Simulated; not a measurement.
# Li3ZrN: what a guessed cell relaxes into, part 3 of 4

Where does this trial cell of Li3ZrN go when cell and atoms are let free?

DFT PBE, scalar-relativistic, plane waves, PAW.

**5. Final relaxation**

The end of the coarse run is made exact in the group found at a tolerance of 0.06 Å and reduced to its primitive cell.

Contents of input.yaml:

```yaml
crystal:
  lattice:
    - [5.1679386705, 0.0, 0.0]
    - [0.0, 5.1679386705, 0.0]
    - [0.0, 0.0, 5.1679386705]
  atoms:
    - { symbol: Li, position: [0.0, 0.5, 0.5], spin: 0.2 }
    - { symbol: Li, position: [0.5, 0.0, 0.5], spin: 0.2 }
    - { symbol: Li, position: [0.5, 0.5, 0.0], spin: 0.2 }
    - { symbol: Zr, position: [0.5, 0.5, 0.5], spin: 1.64 }
    - { symbol: "N", position: [0.0, 0.0, 0.0], spin: -2.28 }
basis:
  ecutwfc: 420
kpoints:
  mp_grid: { grid: [8, 8, 8] }
hamiltonian:
  xc: pbe
scf:
  occupations: { method: gaussian, width: 0.1 }
output:
  forces: true
  stress: true
  eigenvalues: true
  populations: true
  write_density: true
  write_potential: true
  elf: true
  volumetric_format: npy
magnetization:
  spin_polarized: true
relax:
  adjacent_minimum: "off"
  f_tol: 0.01
  max_steps: 80
  cell: { stress_tol: 0.05 }
```

Started as:

```bash
dft run input.yaml --threads 1 --pin off --max-ram 2560MiB --backend cpu --events-out ev --progress --plain --runs-dir out
```

The program printed:

```text
Warning: RAYON_NUM_THREADS=1 ignored (pool sized by the plan → 1); use --threads N
Engine: dft, x86_64-unknown-linux-gnu
Pseudopotentials: kind: paw
Pseudopotential: Li, paw, valence charge 3, recommended cutoff 420 eV (normal), Li.paw
Pseudopotential: Zr, paw, valence charge 12, recommended cutoff 420 eV (normal), Zr.paw
Pseudopotential: N, paw, valence charge 5, recommended cutoff 420 eV (normal), N.paw
Functional definition: PBE
  parameter kappa = 0.804
  parameter beta = 0.06672455060314922
  exchange = pbe_x(kappa = kappa, mu = beta*pi^2/3)
  correlation = pbe_c(beta = beta)
Crystal: 5 atoms, lattice volume = 138.023 Å³
Basis set: ecut = 420 eV, 2721 PW (Γ), exchange–correlation on 72×72×72 points (8 copies of the dense FFT grid, shifted against one another)
Bands: 21, of which v1, the nominal top of the filled ones, is band 13 counted from 1 (12 counted from 0)
Symmetry: 48 space group operations
Space group: Pm-3m (ITA 221), of the structure as read, at distance tolerance 5.2e-5 Å
Magnetic group: BNS 221.92 (UNI 1594), of the structure as read, at distance tolerance 5.2e-5 Å
k-points: 35 of 512
Non-local potential: Li, projectors of the file, l = 0: 3, l = 1: 2, l = 2: 1
Non-local potential: Zr, projectors of the file, l = 0: 3, l = 1: 2, l = 2: 2, l = 3: 2
Non-local potential: N, projectors of the file, l = 0: 2, l = 1: 2, l = 2: 1
PAW form: soft (Blöchl's): semilocal exchange-correlation on the pseudo side does not see the compensation charge
PAW one-centre angular grid: Li, 110 points (default); XC on 64 Gauss nodes
PAW one-centre angular grid: Zr, 590 points (default); XC on 64 Gauss nodes
PAW one-centre angular grid: N, 110 points (default); XC on 64 Gauss nodes
Starting moments: Σ|m| = 4.52 μB on 5 of 5 sites
Initial wavefunctions: pseudopotential atomic-orbital guess
Functional: x = pbe(κ = 0.804, μ = 0.2195149727645171), c = pbe(β = 0.06672455060314922)
SCF iter   1: F=—  HF=-5171.864232 eV  |F-HF|=—  |Δ(HF+E_count)|=         —  Δρ=4.79e-2 (↑3.95e-2 ↓4.79e-2)  dr2=2.37e1  dr2_m=2.84e-1  M=0.735 μB ∫|m|=4.776 μB  β_m=0.30  ethr=3.10e-3  ⟨swp⟩=6.0  Hψ=7220  notcnv=0
Mixer restart at iter 1: flushing history
preconditioner: auto → Kerker (q_TF=auto, 2.066 Å⁻¹)  [metal: Δε(μ)=0.011 eV  Ē_g=3.857 eV  σ=0.100 eV  W_gap=0.06  n_scr=18 (ndim 8)  ℏωp=10.9 eV  f_vac=0.000  D(μ)=10.69/eV (n_scr^D=122)]
spin=Collinear: Kerker preconditioning applied to the charge; magnetization (m = ρ↑ − ρ↓) channel mixes plain (no charge-response kernel on spin).
SCF iter   2: F=—  HF=-5172.015121 eV  |F-HF|=—  |Δ(HF+E_count)|=   1.51e-1  Δρ=2.93e-2 (↑2.93e-2 ↓1.81e-2)  dr2=9.75e0  dr2_m=1.34e-1  M=1.060 μB ∫|m|=5.389 μB  β_m=0.49  ethr=3.10e-3  ⟨swp⟩=2.8  Hψ=3078  notcnv=0  defer=63
SCF iter   3: F=—  HF=-5170.805421 eV  |F-HF|=—  |Δ(HF+E_count)|=    1.21e0  Δρ=1.24e-2 (↑9.88e-3 ↓1.24e-2)  dr2=1.00e0  dr2_m=5.07e-2  M=1.908 μB ∫|m|=6.299 μB  β_m=0.75  ethr=3.10e-3  ⟨swp⟩=3.3  Hψ=3291  notcnv=0  defer=58
SCF iter   4: F=—  HF=-5171.173211 eV  |F-HF|=—  |Δ(HF+E_count)|=   3.68e-1  Δρ=5.09e-3 (↑5.09e-3 ↓3.70e-3)  dr2=1.23e-1  dr2_m=8.83e-3  M=2.088 μB ∫|m|=6.271 μB  β_m=0.83  ethr=3.10e-3  ⟨swp⟩=2.0  Hψ=2935  notcnv=0  defer=76
SCF iter   5: F=—  HF=-5171.260946 eV  |F-HF|=—  |Δ(HF+E_count)|=         —  Δρ=2.09e-3 (↑2.09e-3 ↓1.52e-3)  dr2=2.77e-2  dr2_m=6.19e-4  M=2.011 μB ∫|m|=6.161 μB  β_m=0.83  ethr=4.74e-4  ⟨swp⟩=2.2  Hψ=2587  notcnv=0  defer=76
Mixer restart at iter 5: flushing history
SCF iter   6: F=—  HF=-5171.273689 eV  |F-HF|=—  |Δ(HF+E_count)|=   1.27e-2  Δρ=1.13e-3 (↑7.98e-4 ↓1.13e-3)  dr2=4.54e-3  dr2_m=2.61e-4  M=2.004 μB ∫|m|=6.160 μB  β_m=0.91  ethr=1.07e-4  ⟨swp⟩=2.0  Hψ=2551  notcnv=0  defer=74
SCF iter   7: F=—  HF=-5171.276558 eV  |F-HF|=—  |Δ(HF+E_count)|=   2.87e-3  Δρ=4.67e-4 (↑4.67e-4 ↓3.40e-4)  dr2=1.14e-3  dr2_m=1.32e-4  M=2.002 μB ∫|m|=6.184 μB  β_m=0.96  ethr=1.75e-5  ⟨swp⟩=2.0  Hψ=1843  notcnv=0  defer=74
SCF iter   8: F=—  HF=-5171.276909 eV  |F-HF|=—  |Δ(HF+E_count)|=   3.50e-4  Δρ=1.56e-4 (↑1.50e-4 ↓1.56e-4)  dr2=3.97e-4  dr2_m=6.24e-6  M=2.002 μB ∫|m|=6.185 μB  β_m=0.98  ethr=4.39e-6  ⟨swp⟩=2.0  Hψ=1760  notcnv=0  defer=74
SCF iter   9: F=—  HF=-5171.277031 eV  |F-HF|=—  |Δ(HF+E_count)|=   1.23e-4  Δρ=1.90e-4 (↑1.90e-4 ↓6.34e-5)  dr2=9.97e-5  dr2_m=1.01e-5  M=2.002 μB ∫|m|=6.176 μB  β_m=0.99  ethr=1.53e-6  ⟨swp⟩=2.0  Hψ=1801  notcnv=0  defer=74
SCF iter  10: F=—  HF=-5171.276854 eV  |F-HF|=—  |Δ(HF+E_count)|=   1.78e-4  Δρ=1.68e-5 (↑1.56e-5 ↓1.68e-5)  dr2=1.89e-6  dr2_m=1.20e-7  M=2.002 μB ∫|m|=6.177 μB  β_m=0.99  ethr=3.84e-7  ⟨swp⟩=2.0  Hψ=1901  notcnv=0  defer=74
SCF iter  11: F=—  HF=-5171.276856 eV  |F-HF|=—  |Δ(HF+E_count)|=   2.38e-6  Δρ=6.62e-6 (↑6.62e-6 ↓3.69e-6)  dr2=1.58e-7  dr2_m=1.82e-8  M=2.002 μB ∫|m|=6.176 μB  β_m=1.00  ethr=7.29e-9  ⟨swp⟩=2.0  Hψ=1824  notcnv=0  defer=74
SCF iter  12: F=-5171.276856 eV  HF=-5171.276856 eV  |F-HF|=5.33e-8  |Δ(HF+E_count)|=   1.93e-7  Δρ=3.83e-6 (↑3.83e-6 ↓8.99e-7)  dr2=8.32e-8  dr2_m=4.43e-9  M=2.002 μB ∫|m|=6.176 μB  ethr=3.85e-10  ⟨swp⟩=10.5  Hψ=9048  notcnv=0
SCF 1 converged in 12 iterations: F = -5171.276856 eV  dr2 = 8.32e-8
relax step   1: F+E_penalty+E_count = -5171.27685617 eV  Δ(F+E_penalty+E_count) = +0.000e0 eV  max|allowed force component| = 2.059e-28 eV/Å  Δτ_max = 0.0000 Å  P = +2.264 GPa  Ω = 138.023 Å³  (12 SCF iters, dr2 threshold 1.00e-7 eV, accepted)
[... from here on, the SCF cycles and remarks between the steps are left out ...]
relax step   2: F+E_penalty+E_count = -5171.41640551 eV  Δ(F+E_penalty+E_count) = -1.395e-1 eV  max|allowed force component| = 3.218e-30 eV/Å  Δτ_max = 0.0000 Å  P = +0.997 GPa  Ω = 152.618 Å³  energy of the carried Pulay correction = -5.857e-3 eV  (8 SCF iters, dr2 threshold 5.00e-7 eV, accepted)
relax step   3: F+E_penalty+E_count = -5171.45740205 eV  Δ(F+E_penalty+E_count) = -4.100e-2 eV  max|allowed force component| = 2.015e-30 eV/Å  Δτ_max = 0.0000 Å  P = +0.109 GPa  Ω = 166.448 Å³  energy of the carried Pulay correction = -1.089e-2 eV  (8 SCF iters, dr2 threshold 5.00e-7 eV, accepted)
relax step   4: F+E_penalty+E_count = -5171.45742267 eV  Δ(F+E_penalty+E_count) = -2.062e-5 eV  max|allowed force component| = 6.294e-30 eV/Å  Δτ_max = 0.0000 Å  P = +0.006 GPa  Ω = 168.322 Å³  energy of the carried Pulay correction = -1.154e-2 eV  (8 SCF iters, dr2 threshold 2.98e-8 eV, accepted)
relax step   5: F+E_penalty+E_count = -5171.48723171 eV  Δ(F+E_penalty+E_count) = -2.981e-2 eV  max|allowed force component| = 1.268e-29 eV/Å  Δτ_max = 0.0000 Å  P = +0.226 GPa  Ω = 168.322 Å³  stress off target by 2.26e-1 GPa  SCF on the basis re-selected at this cell (its energy is not comparable with the rows above)  (11 SCF iters)
relax step   6: F+E_penalty+E_count = -5171.48898658 eV  Δ(F+E_penalty+E_count) = -1.755e-3 eV  max|allowed force component| = 3.856e-30 eV/Å  Δτ_max = 0.0000 Å  P = +0.047 GPa  Ω = 172.486 Å³  energy of the carried Pulay correction = -1.744e-3 eV  (8 SCF iters, dr2 threshold 1.27e-7 eV, accepted)
relax step   7: F+E_penalty+E_count = -5171.48863658 eV  Δ(F+E_penalty+E_count) = +3.500e-4 eV  max|allowed force component| = 6.475e-30 eV/Å  Δτ_max = 0.0000 Å  P = +0.002 GPa  Ω = 173.607 Å³  energy of the carried Pulay correction = -2.262e-3 eV  (10 SCF iters, accepted)
relax step   8: F+E_penalty+E_count = -5171.49100594 eV  Δ(F+E_penalty+E_count) = -2.369e-3 eV  max|allowed force component| = 7.659e-30 eV/Å  Δτ_max = 0.0000 Å  P = +0.006 GPa  Ω = 173.607 Å³  stress off target by 5.92e-3 GPa  SCF on the basis re-selected at this cell (its energy is not comparable with the rows above)  (10 SCF iters)
basis re-selected at this cell: Δ(F+E_penalty+E_count) = -2.369e-3 eV, ΔP = +0.004 GPa vs the last step (what re-selecting the basis moved, of the pressure what is left beyond the Pulay correction that the steps carried, after the strain that the cell walked since its last selection, with what the two solves' SCF thresholds leave and, on support functions, any second-order correction that the steps lacked; it is no measure of the basis error at this ecutwfc). This SCF's stress stands 5.92e-3 GPa from its target on what of the cell is left free (relax.cell.stress_tol is 5.00e-2 GPa) and its largest allowed force component is 7.66e-30 eV/Å (relax.f_tol is 1.00e-2 eV/Å): within both
SCF converged after 10 iterations
Magnetization: 2.0000 μB (14.0000 up, 12.0000 down)
Absolute magnetization: 6.6418 μB (∫|ρ↑−ρ↓|, with the PAW one-centre terms)
Spin contamination: 2.1738 ħ² per cell (⟨S²⟩ above its minimum at these occupations)
Per-site moments (μB) at R_I (Å): [(0.19883724714973944, 1.1505784378481938), (0.19883724714973885, 1.1505784378481938), (0.19883724714973897, 1.1505784378481938), (1.6340794997939214, 1.1505784378481938), (-2.3153433756661475, 1.6271636313789648)]
Free energy (F): -5171.491006 eV
Harris-Foulkes:  -5171.491006 eV  (|F-HF|=0.00e0)
Internal energy: -5171.470892 eV  (E = F + TS)
E sigma→0 (E₀):  -5171.480949 eV
Entropy (-TS):   -0.020114 eV (-4.023 meV/atom)
Fermi energy:    0.825195 eV
--- Per-component energies (eV) ---
  E_band       = -557.579064
  E_kinetic    = 514.214082
  E_local      = -2035.016451  (includes V_loc(G=0)·N_el)
  E_nonlocal   = 33.374404
  E_hartree    = 682.396890
  E_xc         = -244.816852
  E_vxc        = -296.548695  (∫ρ·V_xc dr)
  E_paw        = -3144.689498  (= ΣΔE_a)
  E_vpaw       = -138.396393  (= ΣTr[D̂ρ^β])
  E_aug_tail   = 0.000163  (compensation charges beyond the density's cutoff)
  E_ewald      = -976.933631
  E_smearing   = -0.020114  (= −TS)
  E_closure    = 0.000000  (closes the sum)
  Σ components = -5171.491006   (vs F -5171.491006, Δ=0.00e0)
--- Forces (eV/Å), atoms counted from 1 ---
  atom   1  Li     0.00000000    -0.00000000    -0.00000000
  atom   2  Li     0.00000000     0.00000000     0.00000000
  atom   3  Li     0.00000000     0.00000000     0.00000000
  atom   4  Zr    -0.00000000     0.00000000     0.00000000
  atom   5  N      0.00000000    -0.00000000     0.00000000
  max |Σ_I F_I| component: 3.78e-30 eV/Å
--- Stress (GPa, compression-positive) ---
        0.005916       0.000000       0.000000
        0.000000       0.005916       0.000000
        0.000000       0.000000       0.005916
  P = ⅓ Tr σ = 0.0059 GPa (0.059 kbar)
--- Band table (eV; the first three rows and the last of 70) ---
  k-point 0 ↑: bands = ["-48.5012", "-46.4589", "-46.4589", "-46.4580", "-26.7011", "-26.7011", "-26.7011", "-9.4089", "-2.0961", "0.1747", "0.1747", "0.9988", "0.9988", "0.9988", "1.2017", "1.2017", "1.2017", "2.5118", "2.5118", "2.5118", "5.3419"]
  k-point 1 ↑: bands = ["-48.5012", "-46.4589", "-46.4589", "-46.4581", "-26.7011", "-26.7011", "-26.7007", "-9.4078", "-2.0645", "0.1452", "0.1859", "0.8953", "0.8953", "0.9521", "1.2052", "1.3188", "1.3188", "2.2943", "2.4884", "2.4884", "5.0101"]
  k-point 2 ↑: bands = ["-48.5010", "-46.4590", "-46.4589", "-46.4582", "-26.7010", "-26.7010", "-26.6999", "-9.4052", "-1.9819", "0.0922", "0.2136", "0.7561", "0.7561", "0.7708", "1.2134", "1.5073", "1.5073", "1.9567", "2.4100", "2.4100", "4.6096"]
  k-point 34 ↓: bands = ["-47.3874", "-46.3352", "-46.3352", "-46.3352", "-25.3808", "-25.3808", "-25.3808", "-12.8622", "-1.5961", "-1.5961", "-1.5961", "0.4174", "1.6527", "1.6527", "1.6527", "2.1758", "2.1758", "2.5246", "2.5246", "2.5246", "5.6579"]
--- Relaxed structure (6 steps of the walk, 6 accepted, 2 SCFs on fresh bases) ---
  F+E_penalty+E_count = -5171.49100594 eV   max|allowed force component| = 7.659e-30 eV/Å   (the final SCF, on the basis selected at the relaxed cell)
  cell:  # Å, volume = 173.6068 Å³
    - [5.578562122900333, 1.1555579666323413e-33, -1.925929944387236e-34]
    - [3.723464559148656e-33, 5.578562122900333, 0.0]
    - [4.49383653690355e-34, 0.0, 5.578562122900333]
  atoms:
    - { symbol: Li, position: [-5.366431950385659e-34, 0.5, 0.5] }
    - { symbol: Li, position: [0.5, 1.2919188028817283e-34, 0.5] }
    - { symbol: Li, position: [0.5, 0.5, -3.9751347780600295e-35] }
    - { symbol: Zr, position: [0.5, 0.5, 0.5] }
    - { symbol: N, position: [-3.378864561339045e-34, -6.956485861660385e-35, -3.9751347780960423e-35] }
--- Löwdin populations: 5 sites ---
  site symbol       q [e]    m [muB]
     0     Li      2.5599     0.2423
     1     Li      2.5599     0.2423
     2     Li      2.5599     0.2423
     3     Zr     12.5717     3.3788
     4      N      5.3965    -2.4141
  spilling = 0.013537 (of n_electrons = 26.000000)
```

Wall time 59 s (1 thread of AMD EPYC 9R45 (Zen 5), shared host); peak memory 0.6 GiB.

Relaxation path:

```csv
step,energy from step 1 (eV/cell),largest force component (eV/Å),pressure (GPa),volume (Å³)
1,0.0000,0.0000,2.26,138.02
2,-0.1395,0.0000,1.00,152.62
3,-0.1805,0.0000,0.11,166.45
4,-0.1806,0.0000,0.01,168.32
5,-0.2104,0.0000,0.23,168.32
6,-0.2121,0.0000,0.05,172.49
7,-0.2118,0.0000,0.00,173.61
8,-0.2141,0.0000,0.01,173.61
```

Step 1 is the start. Steps 5, 8 each repeat the geometry before them on a plane-wave basis chosen anew, so the energy can jump there without any move.

|  | before | after | change |
| --- | --- | --- | --- |
| a (Å) | 5.168 | 5.579 | +7.9 % |
| b (Å) | 5.168 | 5.579 | +7.9 % |
| c (Å) | 5.168 | 5.579 | +7.9 % |
| volume (Å³/atom) | 27.60 | 34.72 | +25.8 % |
| shortest distance (Å) | 2.584 | 2.789 | +7.9 % |
| space group (0.01 Å) | Pm-3m | Pm-3m | same |

Forces and stress were held to the start's 48 operations: a distortion of lower symmetry was not tested.

By site:

```tsv
atom	moment in the atom's sphere (μB)	Löwdin electrons
Li1	0.20	2.56
Li2	0.20	2.56
Li3	0.20	2.56
Zr4	1.63	12.57
N5	-2.32	5.40
```

The Löwdin counts miss 0.35 of the 26 electrons, which the atomic orbitals do not span, so they are no charges.

Density in a lattice plane of the grid's cell (edges 5.58 and 5.58 Å, at 0.500 of the third edge), which holds Li and Zr.

Values in e/Å³, 12 rows by 12 columns:
```
0.01 0.01 0.02 0.02 0.04 0.28 1.77 0.28 0.04 0.02 0.02 0.01
0.01 0.02 0.02 0.03 0.06 0.09 0.11 0.09 0.06 0.03 0.02 0.02
0.02 0.02 0.03 0.05 0.09 0.15 0.20 0.15 0.09 0.05 0.03 0.02
0.04 0.04 0.06 0.09 0.18 0.56 1.04 0.56 0.18 0.09 0.06 0.04
1.75 0.28 0.09 0.15 0.56 2.57 3.85 2.57 0.56 0.15 0.09 0.28
9.45 1.77 0.11 0.20 1.04 3.85 2.81 3.85 1.04 0.20 0.11 1.77
1.75 0.28 0.09 0.15 0.56 2.57 3.85 2.57 0.56 0.15 0.09 0.28
0.04 0.04 0.06 0.09 0.18 0.56 1.04 0.56 0.18 0.09 0.06 0.04
0.02 0.02 0.03 0.05 0.09 0.15 0.20 0.15 0.09 0.05 0.03 0.02
0.01 0.02 0.02 0.03 0.06 0.09 0.11 0.09 0.06 0.03 0.02 0.02
0.01 0.01 0.02 0.02 0.04 0.28 1.77 0.28 0.04 0.02 0.02 0.01
0.01 0.01 0.01 0.02 0.04 1.75 9.45 1.75 0.04 0.02 0.01 0.01
```
Columns run along the first of these edges and rows up along the second, over one cell in 12 and 12 even steps from the bottom left corner. Atoms in the plane (fractional): Li at (1.00, 0.50), Li at (0.50, 1.00), Zr at (0.50, 0.50).

ELF in the same plane.

Values, 12 rows by 12 columns:
```
0.09 0.13 0.22 0.29 0.08 0.17 0.62 0.17 0.08 0.29 0.22 0.13
0.16 0.22 0.37 0.50 0.50 0.33 0.23 0.33 0.50 0.50 0.37 0.22
0.16 0.29 0.50 0.47 0.39 0.45 0.53 0.45 0.39 0.47 0.50 0.29
0.02 0.08 0.50 0.39 0.20 0.45 0.69 0.45 0.20 0.39 0.50 0.08
0.74 0.17 0.33 0.45 0.45 0.76 0.72 0.76 0.45 0.45 0.33 0.17
1.00 0.62 0.23 0.53 0.69 0.72 0.00 0.72 0.69 0.53 0.23 0.62
0.74 0.17 0.33 0.45 0.45 0.76 0.72 0.76 0.45 0.45 0.33 0.17
0.02 0.08 0.50 0.39 0.20 0.45 0.69 0.45 0.20 0.39 0.50 0.08
0.16 0.29 0.50 0.47 0.39 0.45 0.53 0.45 0.39 0.47 0.50 0.29
0.16 0.22 0.37 0.50 0.50 0.33 0.23 0.33 0.50 0.50 0.37 0.22
0.09 0.13 0.22 0.29 0.08 0.17 0.62 0.17 0.08 0.29 0.22 0.13
0.06 0.09 0.16 0.16 0.02 0.74 1.00 0.74 0.02 0.16 0.16 0.09
```
Columns run along the first of these edges and rows up along the second, over one cell in 12 and 12 even steps from the bottom left corner. Atoms in the plane (fractional): Li at (1.00, 0.50), Li at (0.50, 1.00), Zr at (0.50, 0.50).

Both are smooth fields of the valence electrons: close to the nuclei they are not physical.

Spin density (up less down) in a lattice plane of the grid's cell (edges 5.58 and 5.58 Å, at 0.500 of the third edge), which holds Li and Zr.

Values in e/Å³, 12 rows by 12 columns:
```
0.01 0.01 0.01 0.01 0.02 0.02 0.02 0.02 0.02 0.01 0.01 0.01
0.01 0.01 0.01 0.02 0.03 0.05 0.06 0.05 0.03 0.02 0.01 0.01
0.01 0.01 0.02 0.03 0.05 0.09 0.12 0.09 0.05 0.03 0.02 0.01
0.01 0.02 0.03 0.05 0.08 0.19 0.33 0.19 0.08 0.05 0.03 0.02
0.01 0.02 0.05 0.09 0.19 0.27 0.35 0.27 0.19 0.09 0.05 0.02
0.05 0.02 0.06 0.12 0.33 0.35 0.25 0.35 0.33 0.12 0.06 0.02
0.01 0.02 0.05 0.09 0.19 0.27 0.35 0.27 0.19 0.09 0.05 0.02
0.01 0.02 0.03 0.05 0.08 0.19 0.33 0.19 0.08 0.05 0.03 0.02
0.01 0.01 0.02 0.03 0.05 0.09 0.12 0.09 0.05 0.03 0.02 0.01
0.01 0.01 0.01 0.02 0.03 0.05 0.06 0.05 0.03 0.02 0.01 0.01
0.01 0.01 0.01 0.01 0.02 0.02 0.02 0.02 0.02 0.01 0.01 0.01
0.00 0.01 0.01 0.01 0.01 0.01 0.05 0.01 0.01 0.01 0.01 0.01
```
Columns run along the first of these edges and rows up along the second, over one cell in 12 and 12 even steps from the bottom left corner. Atoms in the plane (fractional): Li at (1.00, 0.50), Li at (0.50, 1.00), Zr at (0.50, 0.50).

The highest ELF values outside the cores: 0.87 in the shell around N, 0.7 Å from N; 0.60 on the Li–Zr line, 1.2 Å from Li; 0.55 beside Li, off the lines to its neighbours, 1.4 Å from Li.

**6. A run with other settings**

Contents of input.yaml:

```yaml
crystal:
  lattice:
    - [5.5785621229, 0.0, 0.0]
    - [0.0, 5.5785621229, 0.0]
    - [0.0, 0.0, 5.5785621229]
  atoms:
    - { symbol: Xx, position: [0.0, 0.5, 0.5], spin: 0.2 }
    - { symbol: Li, position: [0.5, 0.0, 0.5], spin: 0.2 }
    - { symbol: Li, position: [0.5, 0.5, 0.0], spin: 0.2 }
    - { symbol: Zr, position: [0.5, 0.5, 0.5], spin: 1.64 }
    - { symbol: "N", position: [0.0, 0.0, 0.0], spin: -2.28 }
basis:
  ecutwfc: 420
kpoints:
  mp_grid: { grid: [8, 8, 8] }
hamiltonian:
  xc: pbe
scf:
  occupations: { method: gaussian, width: 0.1 }
  max_iter: 100
output:
  forces: true
  eigenvalues: true
  stress: true
magnetization:
  spin_polarized: true
```

Started as:

```bash
dft run input.yaml --threads 1 --pin off --max-ram 2560MiB --backend cpu --events-out ev --progress --plain --runs-dir out
```

The program printed:

```text
Error: YAML parse error: error: line 7 column 17: `Xx` is not an element symbol (H … Og, case-exact)
 --> <input>:7:17
  |
5 |     - [0.0, 0.0, 5.5785621229]
6 |   atoms:
7 |     - { symbol: Xx, position: [0.0, 0.5, 0.5], spin: 0.2 }
  |                 ^ `Xx` is not an element symbol (H … Og, case-exact)
8 |     - { symbol: Li, position: [0.5, 0.0, 0.5], spin: 0.2 }
9 |     - { symbol: Li, position: [0.5, 0.5, 0.0], spin: 0.2 }
  |
```

It took 0.02 s on 1 thread of AMD EPYC 9R45 (Zen 5), shared host; peak memory 0.026 GiB.

**7. Diagnosis**

Nothing was computed: the input was turned down at the start. Its message: «line 7 column 17: `Xx` is not an element symbol (H … Og, case-exact)»

An atom's symbol is no element symbol as the program reads them.

Fix: write the element's symbol correctly.

(Part 3 of 4 ends here.)
